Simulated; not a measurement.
# H₆NSbSi, SMILES [SiH3][NH][SbH2]: a rigid scan of one bond length

Computed with the Python package of the program (0.2.0).

Script `h6nsbsi_scan.py`:
```python
"""Potential curve of H6NSbSi along one bond."""

import dft as az
import numpy as np

BASIS = "def2-SVP"
FUNCTIONAL = "r2scan"

geometry_ang = [
    ("Si", (-0.438, 0.654, -0.7017)),
    ("N", (1.1519, 0.1808, -0.2162)),
    ("Sb", (0.9523, -1.0717, 1.4434)),
    ("H", (-1.2293, -0.4677, -1.0473)),
    ("H", (-0.3831, 1.5511, -1.9199)),
    ("H", (-1.1222, 1.474, 0.3723)),
    ("H", (1.5645, -0.3969, -0.9893)),
    ("H", (-0.2754, -1.9999, 0.7265)),
    ("H", (-0.1323, 0.03, 2.3151)),
]
mol = az.Crystal.molecule()
for symbol, xyz in geometry_ang:
    mol = mol.atom(symbol, xyz)

symbols = [site.symbol for site in mol.cartesian_sites]
start = np.array([site.position_ang for site in mol.cartesian_sites])
axis = (start[2] - start[1]) / np.linalg.norm(start[2] - start[1])
moving = [2, 7, 8]
lengths, energies = [1.78, 1.92, 2.09, 2.3, 2.61, 3.13, 3.76, 4.6], []
for length in lengths:
    xyz = start.copy()
    xyz[moving] += (length - np.linalg.norm(start[2] - start[1])) * axis
    point = az.Crystal.molecule()
    for symbol, place in zip(symbols, xyz):
        point = point.atom(symbol, place.tolist())
    calculation = (
        point.calculation()
        .basis(gaussian=BASIS)
        .functional(FUNCTIONAL)
    )
    rep = calculation.run(threads=1).report
    energies.append(rep["free_energy_ev"])
    print(f"r = {length:6.3f} A  E = {energies[-1]:.5f} eV  <S^2> = {abs(rep['mean_field']['state']['spin_squared']):.3f}")

print("energy above the lowest point (eV):", [round(e - min(energies), 3) for e in energies])
```

```console
$ python h6nsbsi_scan.py
r =  1.780 A  E = -15998.03181 eV  <S^2> = 0.000
r =  1.920 A  E = -15999.12202 eV  <S^2> = 0.000
r =  2.090 A  E = -15999.53153 eV  <S^2> = 0.000
r =  2.300 A  E = -15999.36223 eV  <S^2> = 0.000
r =  2.610 A  E = -15998.64399 eV  <S^2> = 0.000
r =  3.130 A  E = -15997.44127 eV  <S^2> = 0.000
r =  3.760 A  E = -15996.52474 eV  <S^2> = 0.000
r =  4.600 A  E = -15995.96343 eV  <S^2> = 0.000
energy above the lowest point (eV): [1.5, 0.41, 0.0, 0.169, 0.888, 2.09, 3.007, 3.568]
```

What to keep in mind:
- Total energies depend on the basis set; only differences at equal settings carry meaning.
- The rest of the molecule is held rigid at a force-field or estimated start geometry, and the basis set is modest; single-reference methods fail as a bond breaks.
- def2 sets replace the cores of elements past krypton by effective core potentials.
- The orbitals are restricted, so S² is zero by construction.
- Toward dissociation an unrestricted state can lie under the restricted one, by tenths of an eV for polar bonds under a functional and by 1 to 2 eV or more for others.
- Hardware and time: 42 s on 1 thread of Arm Neoverse V2, with other jobs on the host, peak memory 0.21 GiB.
